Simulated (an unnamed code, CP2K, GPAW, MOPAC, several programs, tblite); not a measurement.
Many methods on one cell: AlInBi2 (ordering on zincblende)

AlInBi2, ordered on the zincblende lattice (P-4m2) with 4 atoms a cell, relaxed with r2SCAN in the unnamed code, was computed with several methods. It is tetragonal, P-4m2 (No. 115); conventional cell a = 4.642 Å, c = 6.552 Å, 35.30 Å³ an atom. Al is surrounded by 4 Bi at 2.78 Å; Bi is surrounded by 2 Al at 2.78 Å and 2 In at 2.91 Å; In is surrounded by 4 Bi at 2.91 Å. All values are calculated for a non-magnetic cell, which may be hypothetical.

```
Al Bi In
1.0
     4.64218    0.00000    0.00000
     0.00000    4.64218    0.00000
     0.00000    0.00000    6.55164
Al Bi In
1 2 1
Direct
  0.00000 0.00000 0.00000
  0.00000 0.50000 0.23336
  0.50000 0.00000 0.76664
  0.50000 0.50000 0.50000
```

Gaps and times are for a single point on this cell; volume and bulk modulus come from each method's own relaxation or energy curve at fixed shape, which is too stiff where a cell has free coordinates or axes. Times are rough, from shared hosts (Arm Neoverse V2), and each method has its own mesh and cell size. A double dagger marks a value from a curve with shape and coordinates held. PM6 (MOPAC) and PM7 (MOPAC): levels, charges or heat of formation failed a check of plausibility, so no values are given. PM6 (MOPAC), PM7 (MOPAC), GFN2-xTB (tblite) treat a cluster of cells at its zone centre, which samples few k points: where these miss a band edge, the gap comes out too large for that reason alone. Gaps from k meshes are read at a limited set of points (mesh, symmetry points, PBE's band edges), so each method's own least gap may be somewhat smaller. xTB and the PM methods were fitted mostly to molecules, and can miss a solid's gap by electronvolts. Minimal bases can be far off for gaps. d marks a direct gap, i an indirect one (no mark: not told apart), a dash a value that wasn't computed or didn't pass its checks.

```tsv
method	kind	gap (eV)	own volume (Å³/atom)	bulk modulus (GPa)	atoms computed	processor time
PM6 (MOPAC)	semi-empirical	–	–	–	32	–
GFN2-xTB (tblite)	tight binding	0	36.84‡	43‡	32	–
light PBE (260 eV and a coarse mesh)	light plane-wave	overlap 0.08	–	–	4	1.9 s
PBE/SZV (CP2K)	small basis	0	37.31‡	37‡	4	–
PBE/single zeta (GPAW)	small basis	0	–	–	4	–
PBE	semilocal	overlap 0.03	36.63	34‡	4	12 s
PM7 (MOPAC)	semi-empirical	–	–	–	32	–
PBE/DZVP (CP2K)	small basis	0	36.70‡	35‡	4	–
r2SCAN	semilocal	0	35.30	40‡	4	27 s
```

Volumes against r2SCAN's: PBE +3.8 %.

Runs without a result: GFN1-xTB (tblite) (single point).

With PBE and r2SCAN the bands overlap or touch, or nearly. Semilocal functionals can close a real gap, so this doesn't show a metal; small gaps of other methods may in turn close between the points read or with spin-orbit coupling, and the solid may be a semimetal.

Spin-orbit coupling is left out; in compounds of Pb, Bi, Tl or Hg it can lower a gap by up to about 1 eV, split its edges or invert the bands.
